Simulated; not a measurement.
# Al3Ni2: one candidate structure, part 2 of 3

Aim: relax Al3Ni2 from this start, Zr3Ga2 type (P4/mbm, No. 127), and see where it ends.

DFT PBE, scalar-relativistic, plane waves, PAW. The steps go on from the part before.

**3. A loose first relaxation**

input.yaml reads:

```yaml
crystal:
  lattice:
    - [6.6328124701, 0.0, 0.0]
    - [0.0, 6.6328124701, 0.0]
    - [0.0, 0.0, 3.3322007946]
  atoms:
    - { symbol: Al, position: [0.0, 0.0, 0.0] }
    - { symbol: Al, position: [0.5, 0.5, 0.0] }
    - { symbol: Al, position: [0.18, 0.68, 0.5] }
    - { symbol: Al, position: [0.32, 0.18, 0.5] }
    - { symbol: Al, position: [0.82, 0.32, 0.5] }
    - { symbol: Al, position: [0.68, 0.82, 0.5] }
    - { symbol: Ni, position: [0.38, 0.88, 0.0] }
    - { symbol: Ni, position: [0.12, 0.38, 0.0] }
    - { symbol: Ni, position: [0.62, 0.12, 0.0] }
    - { symbol: Ni, position: [0.88, 0.62, 0.0] }
basis:
  ecutwfc: 420
kpoints:
  mp_grid: { grid: [4, 4, 6] }
hamiltonian:
  xc: pbe
scf:
  occupations: { method: gaussian, width: 0.1 }
  lower_state_search: "off"
output:
  forces: true
  stress: true
  eigenvalues: true
relax:
  adjacent_minimum: "off"
  f_tol: 0.04
  max_steps: 70
  cell: { stress_tol: 0.4 }
```

The run is started by

```console
$ dft run input.yaml --threads 1 --pin off --max-ram 2560MiB --backend cpu --events-out ev --progress --plain --runs-dir out
```

Log:

```text
Warning: RAYON_NUM_THREADS=1 ignored (pool sized by the plan → 1); use --threads N
Engine: dft, x86_64-unknown-linux-gnu
Pseudopotentials: kind: paw
Pseudopotential: Al, paw, valence charge 3, recommended cutoff 420 eV (normal), Al.paw
Pseudopotential: Ni, paw, valence charge 18, recommended cutoff 420 eV (normal), Ni.paw
Functional definition: PBE
  parameter kappa = 0.804
  parameter beta = 0.06672455060314922
  exchange = pbe_x(kappa = kappa, mu = beta*pi^2/3)
  correlation = pbe_c(beta = beta)
Crystal: 10 atoms, lattice volume = 146.598 Å³
Basis set: ecut = 420 eV, 2875 PW (Γ), exchange–correlation on 90×90×48 points (8 copies of the dense FFT grid, shifted against one another)
Bands: 55, of which v1, the nominal top of the filled ones, is band 45 counted from 1 (44 counted from 0)
Symmetry: 16 space group operations
Space group: P4/mbm (ITA 127), of the structure as read, at distance tolerance 5.3e-5 Å
k-points: 24 of 96
Non-local potential: Al, projectors of the file, l = 0: 2, l = 1: 2, l = 2: 1
Non-local potential: Ni, projectors of the file, l = 0: 3, l = 1: 2, l = 2: 3, l = 3: 1
PAW form: soft (Blöchl's): semilocal exchange-correlation on the pseudo side does not see the compensation charge
PAW one-centre angular grid: Al, 110 points (default); XC on 64 Gauss nodes
PAW one-centre angular grid: Ni, 590 points (default); XC on 64 Gauss nodes
Initial density: superposition of atomic densities (neutral atoms: chi_scale 0, normalization atom), corrected by the library's trained network
Initial wavefunctions: pseudopotential atomic-orbital guess
Functional: x = pbe(κ = 0.804, μ = 0.2195149727645171), c = pbe(β = 0.06672455060314922)
SCF iter   1: F=—  HF=-26587.039965 eV  |F-HF|=—  |Δ(HF+E_count)|=         —  Δρ=5.96e-3  dr2=3.76e-2  ethr=1.77e-3  ⟨swp⟩=7.5  Hψ=5570  notcnv=0  defer=1
preconditioner: auto → Kerker (q_TF=auto, 2.515 Å⁻¹)  [metal: Δε(μ)=0.037 eV  Ē_g=5.481 eV  σ=0.100 eV  W_gap=0.21  n_scr=38 (ndim 8)  ℏωp=23.4 eV  f_vac=0.000  D(μ)=4.79/eV (n_scr^D=38)]
SCF iter   2: F=—  HF=-26587.036496 eV  |F-HF|=—  |Δ(HF+E_count)|=   3.47e-3  Δρ=2.55e-3  dr2=8.34e-3  ethr=4.18e-5  ⟨swp⟩=2.0  Hψ=1619  notcnv=0  defer=5
SCF iter   3: F=—  HF=-26587.035822 eV  |F-HF|=—  |Δ(HF+E_count)|=   6.74e-4  Δρ=3.67e-4  dr2=1.87e-4  ethr=9.26e-6  ⟨swp⟩=2.0  Hψ=1773  notcnv=0  defer=5
SCF iter   4: F=—  HF=-26587.035844 eV  |F-HF|=—  |Δ(HF+E_count)|=   2.17e-5  Δρ=1.46e-4  dr2=3.05e-5  ethr=2.08e-7  ⟨swp⟩=2.3  Hψ=2050  notcnv=0  defer=5
SCF iter   5: F=—  HF=-26587.035920 eV  |F-HF|=—  |Δ(HF+E_count)|=   7.58e-5  Δρ=3.87e-5  dr2=1.67e-6  ethr=3.39e-8  ⟨swp⟩=2.2  Hψ=1885  notcnv=0  defer=5
SCF iter   6: F=—  HF=-26587.035920 eV  |F-HF|=—  |Δ(HF+E_count)|=   1.30e-7  Δρ=4.39e-5  dr2=1.91e-6  ethr=1.85e-9  ⟨swp⟩=2.2  Hψ=2331  notcnv=0  defer=5
SCF iter   7: F=—  HF=-26587.035920 eV  |F-HF|=—  |Δ(HF+E_count)|=   1.69e-7  Δρ=1.21e-5  dr2=1.32e-7  ethr=1.85e-9  ⟨swp⟩=1.1  Hψ=1279  notcnv=0  defer=5
SCF iter   8: F=-26587.035920 eV  HF=-26587.035920 eV  |F-HF|=4.52e-9  |Δ(HF+E_count)|=   1.48e-8  Δρ=2.18e-6  dr2=4.49e-9  ethr=1.11e-10  ⟨swp⟩=9.1  Hψ=5513  notcnv=0
SCF 1 converged in 8 iterations: F = -26587.035920 eV  dr2 = 4.49e-9
relax step   1: F+E_penalty+E_count = -26587.03591958 eV  Δ(F+E_penalty+E_count) = +0.000e0 eV  max|allowed force component| = 1.253e0 eV/Å  Δτ_max = 0.0000 Å  P = -7.447 GPa  Ω = 146.598 Å³  (8 SCF iters, dr2 threshold 1.00e-7 eV, accepted)
Crystal: 10 atoms, lattice volume = 135.938 Å³
Basis set: ecut = 420 eV, 2671 PW (Γ), exchange–correlation on 90×90×48 points (8 copies of the dense FFT grid, shifted against one another)
Initial density: handed on by an earlier stage of this run
Initial wavefunctions: those handed on with the density
iter 1 solved again at ethr=6.64e-5 eV; its pass at ethr=3.10e-3 eV (dr2=5.98e-2 eV) is discarded
SCF iter   1: F=—  HF=-26588.024914 eV  |F-HF|=—  |Δ(HF+E_count)|=         —  Δρ=8.01e-3  dr2=6.07e-2  ethr=6.64e-5  ⟨swp⟩=2.1  Hψ=7934  notcnv=0
preconditioner: auto → Kerker (q_TF=auto, 2.547 Å⁻¹)  [metal: Δε(μ)=0.093 eV  Ē_g=5.958 eV  σ=0.100 eV  W_gap=0.48  n_scr=38 (ndim 8)  ℏωp=24.3 eV  f_vac=0.000  D(μ)=2.38/eV (n_scr^D=8)]
SCF iter   2: F=—  HF=-26588.011905 eV  |F-HF|=—  |Δ(HF+E_count)|=   1.30e-2  Δρ=4.38e-3  dr2=2.77e-2  ethr=6.64e-5  ⟨swp⟩=1.0  Hψ=1320  notcnv=0
SCF iter   3: F=—  HF=-26588.004086 eV  |F-HF|=—  |Δ(HF+E_count)|=   7.82e-3  Δρ=7.86e-4  dr2=1.07e-3  ethr=3.08e-5  ⟨swp⟩=2.5  Hψ=2160  notcnv=0
SCF iter   4: F=—  HF=-26588.003723 eV  |F-HF|=—  |Δ(HF+E_count)|=   3.63e-4  Δρ=3.26e-4  dr2=1.19e-4  ethr=1.19e-6  ⟨swp⟩=2.0  Hψ=2013  notcnv=0
SCF iter   5: F=—  HF=-26588.003665 eV  |F-HF|=—  |Δ(HF+E_count)|=   5.76e-5  Δρ=1.28e-4  dr2=1.44e-5  ethr=1.33e-7  ⟨swp⟩=2.0  Hψ=2160  notcnv=0
SCF iter   6: F=-26588.003665 eV  HF=-26588.003665 eV  |F-HF|=2.87e-7  |Δ(HF+E_count)|=   1.30e-7  Δρ=2.83e-5  dr2=5.91e-7  ethr=1.11e-9  ⟨swp⟩=7.1  Hψ=7445  notcnv=0
SCF 2 converged in 6 iterations: F = -26588.003665 eV  dr2 = 5.91e-7
relax step   2: F+E_penalty+E_count = -26588.00366481 eV  Δ(F+E_penalty+E_count) = -9.677e-1 eV  max|allowed force component| = 7.985e-1 eV/Å  Δτ_max = 0.0993 Å  P = -0.821 GPa  Ω = 135.938 Å³  energy of the carried Pulay correction = +3.777e-3 eV  (6 SCF iters, dr2 threshold 1.00e-6 eV, accepted)
Crystal: 10 atoms, lattice volume = 131.756 Å³
Basis set: ecut = 420 eV, 2543 PW (Γ), exchange–correlation on 90×90×48 points (8 copies of the dense FFT grid, shifted against one another)
iter 1 solved again at ethr=7.65e-5 eV; its pass at ethr=3.10e-3 eV (dr2=6.88e-2 eV) is discarded
SCF iter   1: F=—  HF=-26588.515543 eV  |F-HF|=—  |Δ(HF+E_count)|=         —  Δρ=1.13e-2  dr2=6.81e-2  ethr=7.65e-5  ⟨swp⟩=2.1  Hψ=9322  notcnv=0
preconditioner: auto → Kerker (q_TF=auto, 2.560 Å⁻¹)  [metal: Δε(μ)=0.033 eV  Ē_g=6.213 eV  σ=0.100 eV  W_gap=0.18  n_scr=38 (ndim 8)  ℏωp=24.6 eV  f_vac=0.000  D(μ)=2.35/eV (n_scr^D=8)]
SCF iter   2: F=—  HF=-26588.503699 eV  |F-HF|=—  |Δ(HF+E_count)|=   1.18e-2  Δρ=5.90e-3  dr2=2.71e-2  ethr=7.57e-5  ⟨swp⟩=1.0  Hψ=1320  notcnv=0
SCF iter   3: F=—  HF=-26588.500452 eV  |F-HF|=—  |Δ(HF+E_count)|=   3.25e-3  Δρ=1.31e-3  dr2=1.15e-3  ethr=3.01e-5  ⟨swp⟩=2.4  Hψ=2397  notcnv=0
SCF iter   4: F=—  HF=-26588.500120 eV  |F-HF|=—  |Δ(HF+E_count)|=   3.32e-4  Δρ=4.04e-4  dr2=1.64e-4  ethr=1.28e-6  ⟨swp⟩=2.6  Hψ=2474  notcnv=0
SCF iter   5: F=—  HF=-26588.500026 eV  |F-HF|=—  |Δ(HF+E_count)|=   9.41e-5  Δρ=2.08e-4  dr2=3.44e-5  ethr=1.83e-7  ⟨swp⟩=2.2  Hψ=2284  notcnv=0
SCF iter   6: F=—  HF=-26588.500022 eV  |F-HF|=—  |Δ(HF+E_count)|=   4.33e-6  Δρ=4.28e-5  dr2=1.65e-6  ethr=3.82e-8  ⟨swp⟩=2.1  Hψ=2098  notcnv=0
SCF iter   7: F=-26588.500022 eV  HF=-26588.500022 eV  |F-HF|=1.00e-7  |Δ(HF+E_count)|=   7.39e-8  Δρ=8.80e-6  dr2=1.17e-7  ethr=1.11e-9  ⟨swp⟩=9.6  Hψ=7428  notcnv=0
SCF 3 converged in 7 iterations: F = -26588.500022 eV  dr2 = 1.17e-7
relax step   3: F+E_penalty+E_count = -26588.50002163 eV  Δ(F+E_penalty+E_count) = -4.964e-1 eV  max|allowed force component| = 3.263e-1 eV/Å  Δτ_max = 0.1478 Å  P = +2.049 GPa  Ω = 131.756 Å³  energy of the carried Pulay correction = +5.339e-3 eV  (7 SCF iters, dr2 threshold 1.00e-6 eV, accepted)
Crystal: 10 atoms, lattice volume = 133.589 Å³
Basis set: ecut = 420 eV, 2587 PW (Γ), exchange–correlation on 90×90×48 points (8 copies of the dense FFT grid, shifted against one another)
iter 1 solved again at ethr=1.32e-4 eV; its pass at ethr=3.10e-3 eV (dr2=1.19e-1 eV) is discarded
SCF iter   1: F=—  HF=-26588.586155 eV  |F-HF|=—  |Δ(HF+E_count)|=         —  Δρ=7.55e-3  dr2=1.21e-1  ethr=1.32e-4  ⟨swp⟩=1.8  Hψ=8104  notcnv=0
preconditioner: auto → Kerker (q_TF=auto, 2.554 Å⁻¹)  [metal: Δε(μ)=0.106 eV  Ē_g=6.140 eV  σ=0.100 eV  W_gap=0.47  n_scr=38 (ndim 8)  ℏωp=24.5 eV  f_vac=0.000  D(μ)=2.26/eV (n_scr^D=8)]
SCF iter   2: F=—  HF=-26588.562429 eV  |F-HF|=—  |Δ(HF+E_count)|=   2.37e-2  Δρ=4.38e-3  dr2=5.54e-2  ethr=1.32e-4  ⟨swp⟩=1.2  Hψ=1328  notcnv=0
SCF iter   3: F=—  HF=-26588.550277 eV  |F-HF|=—  |Δ(HF+E_count)|=   1.22e-2  Δρ=1.37e-3  dr2=1.59e-3  ethr=6.15e-5  ⟨swp⟩=2.5  Hψ=2260  notcnv=0
SCF iter   4: F=—  HF=-26588.549639 eV  |F-HF|=—  |Δ(HF+E_count)|=   6.38e-4  Δρ=4.65e-4  dr2=2.81e-4  ethr=1.77e-6  ⟨swp⟩=2.0  Hψ=2335  notcnv=0
SCF iter   5: F=—  HF=-26588.549552 eV  |F-HF|=—  |Δ(HF+E_count)|=   8.66e-5  Δρ=1.86e-4  dr2=7.16e-5  ethr=3.12e-7  ⟨swp⟩=2.0  Hψ=2200  notcnv=0
SCF iter   6: F=—  HF=-26588.549532 eV  |F-HF|=—  |Δ(HF+E_count)|=   2.01e-5  Δρ=3.81e-5  dr2=2.02e-6  ethr=7.96e-8  ⟨swp⟩=2.0  Hψ=2178  notcnv=0
SCF iter   7: F=-26588.549531 eV  HF=-26588.549531 eV  |F-HF|=5.87e-8  |Δ(HF+E_count)|=   5.65e-7  Δρ=8.04e-6  dr2=8.62e-8  ethr=1.11e-9  ⟨swp⟩=9.4  Hψ=7496  notcnv=0
SCF 4 converged in 7 iterations: F = -26588.549531 eV  dr2 = 8.62e-8
relax step   4: F+E_penalty+E_count = -26588.54953130 eV  Δ(F+E_penalty+E_count) = -4.951e-2 eV  max|allowed force component| = 8.128e-2 eV/Å  Δτ_max = 0.0653 Å  P = -0.109 GPa  Ω = 133.589 Å³  energy of the carried Pulay correction = +4.649e-3 eV  (7 SCF iters, dr2 threshold 1.00e-6 eV, accepted)
Crystal: 10 atoms, lattice volume = 133.509 Å³
Basis set: ecut = 420 eV, 2571 PW (Γ), exchange–correlation on 90×90×48 points (8 copies of the dense FFT grid, shifted against one another)
iter 1 solved again at ethr=6.53e-6 eV; its pass at ethr=3.10e-3 eV (dr2=5.88e-3 eV) is discarded
SCF iter   1: F=—  HF=-26588.554490 eV  |F-HF|=—  |Δ(HF+E_count)|=         —  Δρ=1.77e-3  dr2=5.52e-3  ethr=6.53e-6  ⟨swp⟩=2.0  Hψ=6650  notcnv=0
preconditioner: auto → Kerker (q_TF=auto, 2.555 Å⁻¹)  [metal: Δε(μ)=0.075 eV  Ē_g=6.150 eV  σ=0.100 eV  W_gap=0.36  n_scr=38 (ndim 8)  ℏωp=24.5 eV  f_vac=0.000  D(μ)=2.23/eV (n_scr^D=8)]
SCF iter   2: F=—  HF=-26588.553437 eV  |F-HF|=—  |Δ(HF+E_count)|=   1.05e-3  Δρ=1.02e-3  dr2=2.50e-3  ethr=6.14e-6  ⟨swp⟩=1.0  Hψ=1320  notcnv=0
SCF iter   3: F=—  HF=-26588.552944 eV  |F-HF|=—  |Δ(HF+E_count)|=   4.92e-4  Δρ=3.54e-4  dr2=1.07e-4  ethr=2.78e-6  ⟨swp⟩=2.3  Hψ=2064  notcnv=0
SCF iter   4: F=—  HF=-26588.552856 eV  |F-HF|=—  |Δ(HF+E_count)|=   8.81e-5  Δρ=1.03e-4  dr2=1.40e-5  ethr=1.19e-7  ⟨swp⟩=2.0  Hψ=2321  notcnv=0
SCF iter   5: F=—  HF=-26588.552854 eV  |F-HF|=—  |Δ(HF+E_count)|=   2.28e-6  Δρ=4.31e-5  dr2=4.88e-6  ethr=1.55e-8  ⟨swp⟩=2.4  Hψ=2167  notcnv=0
SCF iter   6: F=-26588.552852 eV  HF=-26588.552852 eV  |F-HF|=1.99e-7  |Δ(HF+E_count)|=   1.34e-6  Δρ=1.36e-5  dr2=2.70e-7  ethr=4.59e-10  ⟨swp⟩=7.4  Hψ=7988  notcnv=0
SCF 5 converged in 6 iterations: F = -26588.552852 eV  dr2 = 2.70e-7
relax step   5: F+E_penalty+E_count = -26588.55285219 eV  Δ(F+E_penalty+E_count) = -3.321e-3 eV  max|allowed force component| = 3.398e-3 eV/Å  Δτ_max = 0.0158 Å  P = -0.053 GPa  Ω = 133.509 Å³  energy of the carried Pulay correction = +4.678e-3 eV  (6 SCF iters, dr2 threshold 4.13e-7 eV, accepted)
Initial wavefunctions: pseudopotential atomic-orbital guess (no wavefunctions were taken with the density)
iter 1 solved again at ethr=7.05e-7 eV; its pass at ethr=3.10e-3 eV (dr2=6.35e-4 eV) is discarded
SCF iter   1: F=—  HF=-26588.549818 eV  |F-HF|=—  |Δ(HF+E_count)|=         —  Δρ=1.55e-4  dr2=6.35e-6  ethr=7.05e-7  ⟨swp⟩=2.2  Hψ=8068  notcnv=0
preconditioner: auto → Kerker (q_TF=auto, 2.555 Å⁻¹)  [metal: Δε(μ)=0.081 eV  Ē_g=6.149 eV  σ=0.100 eV  W_gap=0.39  n_scr=38 (ndim 8)  ℏωp=24.5 eV  f_vac=0.000  D(μ)=2.24/eV (n_scr^D=8)]
SCF iter   2: F=—  HF=-26588.549770 eV  |F-HF|=—  |Δ(HF+E_count)|=   4.81e-5  Δρ=1.46e-4  dr2=1.45e-5  ethr=7.06e-9  ⟨swp⟩=2.0  Hψ=2406  notcnv=0
SCF iter   3: F=—  HF=-26588.549769 eV  |F-HF|=—  |Δ(HF+E_count)|=   1.25e-6  Δρ=2.71e-5  dr2=2.60e-7  ethr=7.06e-9  ⟨swp⟩=2.0  Hψ=1762  notcnv=0
SCF iter   4: F=—  HF=-26588.549769 eV  |F-HF|=—  |Δ(HF+E_count)|=   6.15e-8  Δρ=6.52e-6  dr2=2.19e-8  ethr=2.89e-10  ⟨swp⟩=2.0  Hψ=2309  notcnv=0
SCF iter   5: F=—  HF=-26588.549769 eV  |F-HF|=—  |Δ(HF+E_count)|=   5.10e-8  Δρ=2.43e-6  dr2=6.41e-9  ethr=2.43e-11  ⟨swp⟩=2.0  Hψ=2404  notcnv=0
SCF iter   6: F=-26588.549769 eV  HF=-26588.549769 eV  |F-HF|=7.28e-11  |Δ(HF+E_count)|=  1.89e-10  Δρ=2.83e-7  dr2=9.82e-11  ethr=7.11e-12  ⟨swp⟩=4.8  Hψ=3948  notcnv=0
SCF 6 converged in 6 iterations: F = -26588.549769 eV  dr2 = 9.82e-11
relax step   6: F+E_penalty+E_count = -26588.54976860 eV  Δ(F+E_penalty+E_count) = +3.084e-3 eV  max|allowed force component| = 3.210e-3 eV/Å  Δτ_max = 0.0000 Å  P = -0.067 GPa  Ω = 133.509 Å³  stress off target by 1.45e-1 GPa  SCF on the basis re-selected at this cell (its energy is not comparable with the rows above)  (6 SCF iters)
basis re-selected at this cell: Δ(F+E_penalty+E_count) = +3.084e-3 eV, ΔP = -0.014 GPa vs the last step (what re-selecting the basis moved, of the pressure what is left beyond the Pulay correction that the steps carried, after the strain that the cell walked since its last selection, with what the two solves' SCF thresholds leave and, on support functions, any second-order correction that the steps lacked; it is no measure of the basis error at this ecutwfc). This SCF's stress stands 1.45e-1 GPa from its target on what of the cell is left free (relax.cell.stress_tol is 4.00e-1 GPa) and its largest allowed force component is 3.21e-3 eV/Å (relax.f_tol is 4.00e-2 eV/Å): within both
SCF converged after 6 iterations
Free energy (F): -26588.549769 eV
Harris-Foulkes:  -26588.549769 eV  (|F-HF|=7.28e-11)
Internal energy: -26588.538587 eV  (E = F + TS)
E sigma→0 (E₀):  -26588.544178 eV
Entropy (-TS):   -0.011182 eV (-1.118 meV/atom)
Fermi energy:    12.101594 eV
--- Per-component energies (eV) ---
  E_band       = -1471.875573
  E_kinetic    = 1287.730168
  E_local      = -19800.016183  (includes V_loc(G=0)·N_el)
  E_nonlocal   = 2611.223503
  E_hartree    = 8597.906030
  E_xc         = -582.899192
  E_vxc        = -618.220481  (∫ρ·V_xc dr)
  E_paw        = -9336.394981  (= ΣΔE_a)
  E_vpaw       = -2148.405565  (= ΣTr[D̂ρ^β])
  E_aug_tail   = 0.002147  (compensation charges beyond the density's cutoff)
  E_ewald      = -9366.090079
  E_smearing   = -0.011182  (= −TS)
  E_closure    = 0.000000  (closes the sum)
  Σ components = -26588.549769   (vs F -26588.549769, Δ=0.00e0)
--- Forces (eV/Å), atoms counted from 1 ---
  atom   1  Al     0.00000000     0.00000000     0.00000000
  atom   2  Al    -0.00000000     0.00000000     0.00000000
  atom   3  Al    -0.00149671    -0.00149671     0.00000000
  atom   4  Al     0.00149671    -0.00149671     0.00000000
  atom   5  Al     0.00149671     0.00149671     0.00000000
  atom   6  Al    -0.00149671     0.00149671     0.00000000
  atom   7  Ni     0.00320969     0.00320969     0.00000000
  atom   8  Ni    -0.00320969     0.00320969     0.00000000
  atom   9  Ni    -0.00320969    -0.00320969     0.00000000
  atom  10  Ni     0.00320969    -0.00320969     0.00000000
  max |Σ_I F_I| component: 3.12e-17 eV/Å
--- Stress (GPa, compression-positive) ---
       -0.027588       0.000000       0.000000
        0.000000      -0.027588       0.000000
        0.000000       0.000000      -0.145145
  P = ⅓ Tr σ = -0.0668 GPa (-0.668 kbar)
--- Band table (eV; the first three rows and the last of 24) ---
  k-point 0: bands = ["-91.3892", "-91.3892", "-91.3875", "-91.3875", "-51.8427", "-51.8417", "-51.8208", "-51.8208", "-51.8190", "-51.8190", "-51.8189", "-51.8181", "-51.7539", "-51.7539", "-51.7519", "-51.7519", "0.9981", "4.2217", "4.2804", "4.3048", "4.3048", "6.8197", "7.1816", "7.1816", "7.2060", "8.8516", "8.8516", "8.9234", "9.2372", "9.5441", "9.5691", "9.6212", "9.6212", "9.7396", "9.9468", "9.9468", "10.0056", "10.2207", "10.2240", "10.2240", "10.3185", "10.4096", "10.6798", "10.8154", "10.8154", "14.0004", "14.0487", "15.9125", "16.7012", "16.7012", "17.1693", "17.1693", "17.6265", "17.9244", "18.4003"]
  k-point 1: bands = ["-91.3891", "-91.3890", "-91.3873", "-91.3873", "-51.8424", "-51.8415", "-51.8205", "-51.8205", "-51.8188", "-51.8188", "-51.8187", "-51.8178", "-51.7570", "-51.7569", "-51.7549", "-51.7549", "1.4544", "4.6087", "4.6747", "4.7181", "4.7181", "7.0860", "7.5066", "7.5066", "7.5602", "8.8008", "8.9595", "8.9595", "9.2246", "9.3776", "9.4287", "9.6035", "9.6514", "9.6514", "9.7314", "9.8045", "9.8045", "9.9956", "10.0386", "10.0386", "10.4335", "10.6324", "10.9528", "11.0280", "11.0280", "13.0365", "14.5602", "14.7941", "15.6217", "16.2553", "16.2553", "16.6606", "17.0307", "17.0307", "17.6102"]
  k-point 2: bands = ["-91.3888", "-91.3887", "-91.3870", "-91.3870", "-51.8418", "-51.8411", "-51.8200", "-51.8200", "-51.8183", "-51.8183", "-51.8182", "-51.8174", "-51.7632", "-51.7630", "-51.7609", "-51.7609", "2.7943", "5.6438", "5.8108", "5.8861", "5.8861", "7.3389", "7.8052", "8.2588", "8.2588", "8.4598", "8.6663", "8.8793", "8.8793", "9.0278", "9.0585", "9.4664", "9.4664", "9.5406", "9.6032", "9.7564", "9.8180", "9.8180", "9.9448", "9.9448", "10.5886", "10.9750", "11.0565", "11.4045", "11.4045", "11.6713", "12.6099", "13.2544", "13.2544", "13.7988", "15.1340", "15.7313", "15.7313", "15.9577", "16.1008"]
  k-point 23: bands = ["-91.3886", "-91.3886", "-91.3868", "-91.3868", "-51.8412", "-51.8412", "-51.8197", "-51.8197", "-51.8182", "-51.8182", "-51.8175", "-51.8175", "-51.7661", "-51.7661", "-51.7640", "-51.7640", "6.1608", "6.1608", "6.2494", "6.2494", "6.3432", "6.3432", "6.4288", "6.4288", "8.4850", "8.4850", "8.7553", "8.7553", "8.9082", "8.9082", "9.4320", "9.4320", "9.4379", "9.4379", "9.6866", "9.6866", "10.0425", "10.0425", "10.1035", "10.1035", "10.8896", "10.8896", "10.9501", "10.9501", "13.0012", "13.0012", "13.5778", "13.5778", "13.6045", "13.6045", "14.8583", "14.8583", "14.9963", "14.9963", "15.2080"]
--- Relaxed structure (5 steps of the walk, 5 accepted, 1 SCFs on fresh bases) ---
  F+E_penalty+E_count = -26588.54976860 eV   max|allowed force component| = 3.210e-3 eV/Å   (the final SCF, on the basis selected at the relaxed cell)
  cell:  # Å, volume = 133.5092 Å³
    - [6.642435065680217, 1.483891328797021e-33, 0.0]
    - [1.483891328797021e-33, 6.642435065680217, 0.0]
    - [0.0, 0.0, 3.0259144110336065]
  atoms:
    - { symbol: Al, position: [-1.1507612085681144e-18, -1.3599905192168638e-18, 0.0] }
    - { symbol: Al, position: [0.5, 0.5, 0.0] }
    - { symbol: Al, position: [0.15199289258522164, 0.6519928925852218, 0.49999999999999994] }
    - { symbol: Al, position: [0.34800710741477836, 0.15199289258522164, 0.49999999999999994] }
    - { symbol: Al, position: [0.8480071074147782, 0.34800710741477836, 0.49999999999999994] }
    - { symbol: Al, position: [0.6519928925852218, 0.8480071074147782, 0.49999999999999994] }
    - { symbol: Ni, position: [0.35568455274230354, 0.8556845527423036, 0.0] }
    - { symbol: Ni, position: [0.14431544725769646, 0.35568455274230354, 0.0] }
    - { symbol: Ni, position: [0.6443154472576964, 0.14431544725769646, 0.0] }
    - { symbol: Ni, position: [0.8556845527423036, 0.6443154472576964, 0.0] }
```

Run time: 3.5 min. Hardware: 1 thread of an x86-64 CPU, shared host; peak memory 0.5 GiB.

Relaxation path:

| step | energy from step 1 (eV/cell) | largest force component (eV/Å) | pressure (GPa) | volume (Å³) |
| --- | --- | --- | --- | --- |
| 1 | 0.0000 | 1.2529 | -7.45 | 146.60 |
| 2 | -0.9677 | 0.7985 | -0.82 | 135.94 |
| 3 | -1.4641 | 0.3263 | 2.05 | 131.76 |
| 4 | -1.5136 | 0.0813 | -0.11 | 133.59 |
| 5 | -1.5169 | 0.0034 | -0.05 | 133.51 |
| 6 | -1.5138 | 0.0032 | -0.07 | 133.51 |

Step 1 is the start. Step 6 repeats the geometry before it on a plane-wave basis chosen anew for that cell, so its energy need not be comparable with the rows above.

|  | before | after | change |
| --- | --- | --- | --- |
| a (Å) | 6.633 | 6.642 | +0.1 % |
| b (Å) | 6.633 | 6.642 | +0.1 % |
| c (Å) | 3.332 | 3.026 | -9.2 % |
| volume (Å³/atom) | 14.66 | 13.35 | -8.9 % |
| shortest distance (Å) | 2.251 | 2.439 | +8.4 % |
| space group (0.01 Å) | P4/mbm | P4/mbm | same |

Forces and stress were held to the start's 16 operations: a distortion of lower symmetry was not tested.

[end of part 2 of 3]
